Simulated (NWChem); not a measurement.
# the pair CHClF2···SiF2: a chain of runs

Aim: a single-point energy (singlet CHClF4Si, B3LYP-D2/cc-pVDZ), then the energy (singlet CHClF2, B3LYP-D2/cc-pVDZ), then a single-point energy (singlet SiF2, B3LYP-D2/cc-pVDZ), then a single-point energy (singlet CHClF2, B3LYP-D2/cc-pVDZ), then the energy (singlet SiF2, B3LYP-D2/cc-pVDZ) of CHClF4Si and its partners. 

The calculation is run with NWChem 7.3.0.

### Step 1. The system as given

CHClF4Si has 8 atoms, charge 0, and is taken as a singlet. The two molecules were placed rigidly side by side, at 1 times their contact distance; the pair isn't optimised.

Bond lengths: F1–C2 1.334 Å, C2–F3 1.334 Å, C2–Cl4 1.763 Å, F6–Si7 1.602 Å, Si7–F8 1.602 Å, C2–H5 1.090 Å. Angles: F1–C2–F3 108.3°, F1–C2–Cl4 109.7°, F3–C2–Cl4 109.7°, F6–Si7–F8 100.6°, F1–C2–H5 110.0°, F3–C2–H5 110.0°, Cl4–C2–H5 109.0°.

### Step 2. The energy at B3LYP-D2/cc-pVDZ (run 1)

calc.nw

```
START calc
TITLE "CHClF4Si"
memory stack 880 mb heap 220 mb global 1100 mb
charge 0

GEOMETRY units angstrom noautosym nocenter noautoz
   F     0.028880   -0.553360    1.230560
   C     0.099380    0.038340    0.036560
   F     0.834180   -0.731160   -0.768640
   Cl   -1.521020    0.223640   -0.632540
   H     0.558580    1.022540    0.134060
   F     3.802710   -0.336300   -0.306810
   Si    4.060420    0.659900   -1.534010
   F     2.720690    1.536220   -1.488780
END

BASIS "ao basis" spherical bse
   * library cc-pVDZ
END

DFT
   xc b3lyp
   disp vdw 2
   grid fine
   convergence energy 1e-08
   maxiter 100
   mulliken
   print low
END

TASK dft energy
```

Run with:

```
nwchem calc.nw > calc.out
```

What it wrote:

```text
[...]
 d= 0,ls=0.0,diis     1  -1187.6706231471 -1.62D+03  1.61D-02  2.01D+00     6.1
[...]
 d= 0,ls=0.0,diis    10  -1187.8937659672 -6.82D-09  3.10D-07  3.43D-09    45.8
         Total DFT energy =    -1187.893765967153
      One electron energy =    -2515.041933941968
           Coulomb energy =      988.072564440039
    Exchange-Corr. energy =      -96.968055784658
 Nuclear repulsion energy =      436.047906972942
    Dispersion correction =       -0.004247653507
[...]
      Total Density - Mulliken Population Analysis
     ---------------------------------------------
    Atom       Charge   Shell Charges
 -----------   ------   -------------------------------------------------------
    1 F    9     9.15   2.01  0.90  0.98  3.34  1.91  0.01
    2 C    6     5.65   2.01  0.73  0.29  1.91  0.48  0.24
    3 F    9     9.15   2.01  0.90  0.99  3.34  1.91  0.01
    4 Cl  17    17.10   2.00  2.03  0.97  0.93  6.00  3.09  2.04  0.04
    5 H    1     0.95   0.76  0.16  0.03
    6 F    9     9.30   2.01  0.89  1.01  3.34  2.04  0.00
    7 Si  14    13.40   2.00  2.02  0.97  0.80  6.01  0.90  0.34  0.34
    8 F    9     9.30   2.01  0.89  1.01  3.34  2.05  0.00
[...]
```

Run time: 47 s. Hardware: 1 thread of Intel Xeon Platinum 8488C (Sapphire Rapids), shared host; peak memory 0.12 GiB.

### Step 3. CHClF2: a single-point energy at B3LYP-D2/cc-pVDZ (run 2)

chclf2.nw

```
start chclf2
memory 2200 mb
charge 0

geometry units bohr noautosym nocenter noautoz
   F      0.05457529    -1.04569885     2.32542138
   C      0.18780098     0.07245210     0.06908839
   F      1.57637174    -1.38169215    -1.45251909
   Cl    -2.87431123     0.42261835    -1.19532736
   H      1.05556322     1.93232055     0.25333668
end

basis spherical bse
   * library cc-pVDZ
end

dft
   xc b3lyp
   disp vdw 2
   grid fine
   convergence energy 1e-08
   maxiter 100
   mulliken
   noprint "final vectors analysis"
end

task dft energy
```

Run with:

```
nwchem chclf2.nw > chclf2.out
```

What it wrote:

```text
[...]
          Wavefunction type:  closed shell.
          No. of atoms     :     5
          No. of electrons :    42
[...]
          Charge           :     0
          Spin multiplicity:     1
[...]
          AO basis - number of functions:    65
[...]
              XC Information
              --------------
                         B3LYP Method XC Potential
                     Hartree-Fock (Exact) Exchange  0.200
                        Slater Exchange Functional  0.800 local
                    Becke 1988 Exchange Functional  0.720 non-local
              Lee-Yang-Parr Correlation Functional  0.810
                  VWN I RPA Correlation Functional  0.190 local
[...]
 d= 0,ls=0.0,diis     1   -698.4636427686 -8.67D+02  2.10D-02  1.34D+00     2.0
[...]
 d= 0,ls=0.0,diis     8   -698.6110351129 -7.01D-09  3.88D-06  1.15D-07    11.2
         Total DFT energy =     -698.611035112878
      One electron energy =    -1300.746433144118
           Coulomb energy =      488.768241715725
    Exchange-Corr. energy =      -55.038569076833
 Nuclear repulsion energy =      168.406745053034
    Dispersion correction =       -0.001019660687
[...]
      Total Density - Mulliken Population Analysis
     ---------------------------------------------
    Atom       Charge   Shell Charges
 -----------   ------   -------------------------------------------------------
    1 F    9     9.15   2.01  0.90  0.98  3.34  1.91  0.01
    2 C    6     5.65   2.01  0.73  0.29  1.91  0.48  0.24
    3 F    9     9.15   2.01  0.90  0.98  3.34  1.91  0.01
    4 Cl  17    17.10   2.00  2.03  0.97  0.93  6.00  3.09  2.04  0.04
    5 H    1     0.94   0.76  0.16  0.03
[...]
```

Wall time 12 s (1 thread of Intel Xeon Platinum 8488C (Sapphire Rapids), shared host); peak memory 0.11 GiB.

### Step 4. SiF2: the energy at B3LYP-D2/cc-pVDZ (run 3)

mol.nw

```
start mol
memory 2200 mb
geometry units angstrom noautosym nocenter noautoz
 F        3.802710      -0.336300      -0.306810
 Si       4.060420       0.659900      -1.534010
 F        2.720690       1.536220      -1.488780
end
basis spherical bse
 * library cc-pVDZ
end
dft
 xc b3lyp
 mult 1
 disp vdw 2
 grid fine
 convergence energy 1e-08
 iterations 100
 mulliken
 print low
end
task dft energy
```

Run with:

```
nwchem mol.nw > mol.out
```

What it wrote:

```text
[...]
 d= 0,ls=0.0,diis     1   -489.1959191693 -5.90D+02  2.57D-02  7.04D-01     1.2
[...]
 d= 0,ls=0.0,diis     7   -489.2755206589 -4.92D-10  2.47D-07  1.93D-10     5.1
         Total DFT energy =     -489.275520658941
      One electron energy =     -880.327140768897
           Coulomb energy =      332.325801163282
    Exchange-Corr. energy =      -41.932039125491
 Nuclear repulsion energy =      100.658269598499
    Dispersion correction =       -0.000411526336
[...]
      Total Density - Mulliken Population Analysis
     ---------------------------------------------
    Atom       Charge   Shell Charges
 -----------   ------   -------------------------------------------------------
    1 F    9     9.30   2.01  0.89  1.01  3.34  2.04  0.00
    2 Si  14    13.41   2.00  2.02  0.97  0.82  6.01  0.90  0.34  0.34
    3 F    9     9.30   2.01  0.89  1.01  3.34  2.04  0.00
[...]
```

It took 5.7 s on 1 thread of Intel Xeon Platinum 8488C (Sapphire Rapids), shared host; peak memory 0.11 GiB.

### Step 5. CHClF2 among ghost functions: a single-point energy at B3LYP-D2/cc-pVDZ (with ghost functions) (run 4)

mol.nw

```
start mol
title "CHClF2"
memory total 2200 mb

geometry units angstroms noautosym nocenter noautoz
 F     0.028880   -0.553360    1.230560
 C     0.099380    0.038340    0.036560
 F     0.834180   -0.731160   -0.768640
 Cl   -1.521020    0.223640   -0.632540
 H     0.558580    1.022540    0.134060
 bqF      3.802710    -0.336300    -0.306810
 bqSi     4.060420     0.659900    -1.534010
 bqF      2.720690     1.536220    -1.488780
end

basis spherical bse
 F library cc-pVDZ
 C library cc-pVDZ
 Cl library cc-pVDZ
 H library cc-pVDZ
 bqF library F cc-pVDZ
 bqSi library Si cc-pVDZ
end

dft
 xc b3lyp
 mult 1
 disp vdw 2
 grid fine
 convergence energy 1e-08
 maxiter 100
 mulliken
 print low
end

task dft energy
```

Run with:

```
nwchem mol.nw > mol.out
```

What it wrote:

```text
[...]
 d= 0,ls=0.0,diis     1   -698.4649439517 -8.67D+02  1.23D-02  1.34D+00     5.5
[...]
 d= 0,ls=0.0,diis     8   -698.6125339922 -5.72D-09  2.35D-06  1.48D-07    34.6
         Total DFT energy =     -698.612533992180
      One electron energy =    -1300.704704663122
           Coulomb energy =      488.721414987895
    Exchange-Corr. energy =      -55.034981815968
 Nuclear repulsion energy =      168.406757158964
    Dispersion correction =       -0.001019659950
[...]
      Total Density - Mulliken Population Analysis
     ---------------------------------------------
    Atom       Charge   Shell Charges
 -----------   ------   -------------------------------------------------------
    1 F    9     9.15   2.01  0.90  0.98  3.34  1.91  0.01
    2 C    6     5.65   2.01  0.73  0.29  1.91  0.48  0.24
    3 F    9     9.15   2.01  0.90  0.99  3.34  1.90  0.01
    4 Cl  17    17.10   2.00  2.03  0.97  0.93  6.00  3.09  2.03  0.04
    5 H    1     0.94   0.76  0.15  0.03
    6 X    0     0.00   0.00  0.00 -0.00 -0.00  0.00  0.00
    7 X    0     0.01  -0.00 -0.00 -0.00  0.00 -0.00 -0.00  0.01  0.00
    8 X    0     0.00   0.00  0.00 -0.00 -0.00  0.00 -0.00
[...]
```

Run time: 35 s. Hardware: 1 thread of Intel Xeon Platinum 8488C (Sapphire Rapids), shared host; peak memory 0.12 GiB.

### Step 6. SiF2 among ghost functions: the energy at B3LYP-D2/cc-pVDZ (with ghost functions) (run 5)

nw.nw

```
start nw
title "F2Si"
memory 2200 mb

geometry units angstrom noautosym nocenter noautoz
 F     3.802710   -0.336300   -0.306810
 Si    4.060420    0.659900   -1.534010
 F     2.720690    1.536220   -1.488780
 bqF      0.028880    -0.553360     1.230560
 bqC      0.099380     0.038340     0.036560
 bqF      0.834180    -0.731160    -0.768640
 bqCl    -1.521020     0.223640    -0.632540
 bqH      0.558580     1.022540     0.134060
end

basis spherical bse
 F library cc-pVDZ
 Si library cc-pVDZ
 bqF library F cc-pVDZ
 bqC library C cc-pVDZ
 bqCl library Cl cc-pVDZ
 bqH library H cc-pVDZ
end

dft
 xc b3lyp
 disp vdw 2
 grid fine
 convergence energy 1e-08
 maxiter 100
 mulliken
 print low
end

task dft energy
```

Run with:

```
nwchem nw.nw > nw.out
```

What it wrote:

```text
[...]
 d= 0,ls=0.0,diis     1   -489.1980757400 -5.90D+02  1.07D-02  7.01D-01     5.4
[...]
 d= 0,ls=0.0,diis     8   -489.2776557304 -2.81D-10  7.43D-08  4.67D-11    36.4
         Total DFT energy =     -489.277655730400
      One electron energy =     -880.266756100295
           Coulomb energy =      332.258153355225
    Exchange-Corr. energy =      -41.926911057494
 Nuclear repulsion energy =      100.658269598499
    Dispersion correction =       -0.000411526336
[...]
      Total Density - Mulliken Population Analysis
     ---------------------------------------------
    Atom       Charge   Shell Charges
 -----------   ------   -------------------------------------------------------
    1 F    9     9.30   2.01  0.89  1.01  3.34  2.04  0.00
    2 Si  14    13.40   2.00  2.02  0.97  0.81  6.01  0.90  0.34  0.34
    3 F    9     9.29   2.01  0.89  1.01  3.34  2.04  0.00
    4 X    0    -0.00  -0.00 -0.00 -0.00 -0.00 -0.00 -0.00
    5 X    0     0.00  -0.00  0.00 -0.00 -0.00  0.00 -0.00
    6 X    0     0.00   0.00  0.00 -0.00 -0.00  0.00  0.00
    7 X    0     0.00  -0.00 -0.00 -0.00  0.00  0.00  0.00  0.00 -0.00
    8 X    0     0.01  -0.00  0.01 -0.00
[...]
```

Run time: 37 s. Hardware: 1 thread of Intel Xeon Platinum 8488C (Sapphire Rapids), shared host; peak memory 0.12 GiB.

### Step 7. Results

| quantity | value |
| --- | --- |
| run 1, B3LYP-D2/cc-pVDZ: total energy | -1187.89377 Eh |
| run 1, B3LYP-D2/cc-pVDZ: dispersion energy | -11.15 kJ/mol |
| CHClF2: total energy | -698.61104 Eh |
| CHClF2: dipole moment | 1.38 D |
| CHClF2: dispersion energy | -2.68 kJ/mol |
| SiF2: total energy | -489.27552 Eh |
| SiF2: dispersion energy | -1.08 kJ/mol |
| CHClF2 among ghost functions: total energy | -698.61253 Eh |
| CHClF2 among ghost functions: dispersion energy | -2.68 kJ/mol |
| SiF2 among ghost functions: total energy | -489.27766 Eh |
| SiF2 among ghost functions: dispersion energy | -1.08 kJ/mol |
| interaction energy of the rigid parts CHClF2 and SiF2 (parts in their own basis; closest atoms 2.75 Å apart) | -0.196 eV |
| interaction energy of the rigid parts CHClF2 and SiF2 (parts in the whole basis, counterpoise; closest atoms 2.75 Å apart) | -0.097 eV |

What this shows: The interaction energy of the rigid parts CHClF2 and SiF2 (parts in their own basis; closest atoms 2.75 Å apart) is −0.20 eV (−18.9 kJ/mol): the parts attract. Without counterpoise this holds the superposition error of the basis. The interaction energy of the rigid parts CHClF2 and SiF2 (parts in the whole basis, counterpoise; closest atoms 2.75 Å apart) is −0.10 eV (−2.2 kcal/mol): the parts attract. The basis-set superposition error is 9.5 kJ/mol. Mulliken charges (CHClF2) run from -0.15 on F1 to +0.35 on C2; they depend strongly on the basis. Mulliken charges (SiF2) run from -0.30 on F1 to +0.59 on Si2; they depend strongly on the basis.
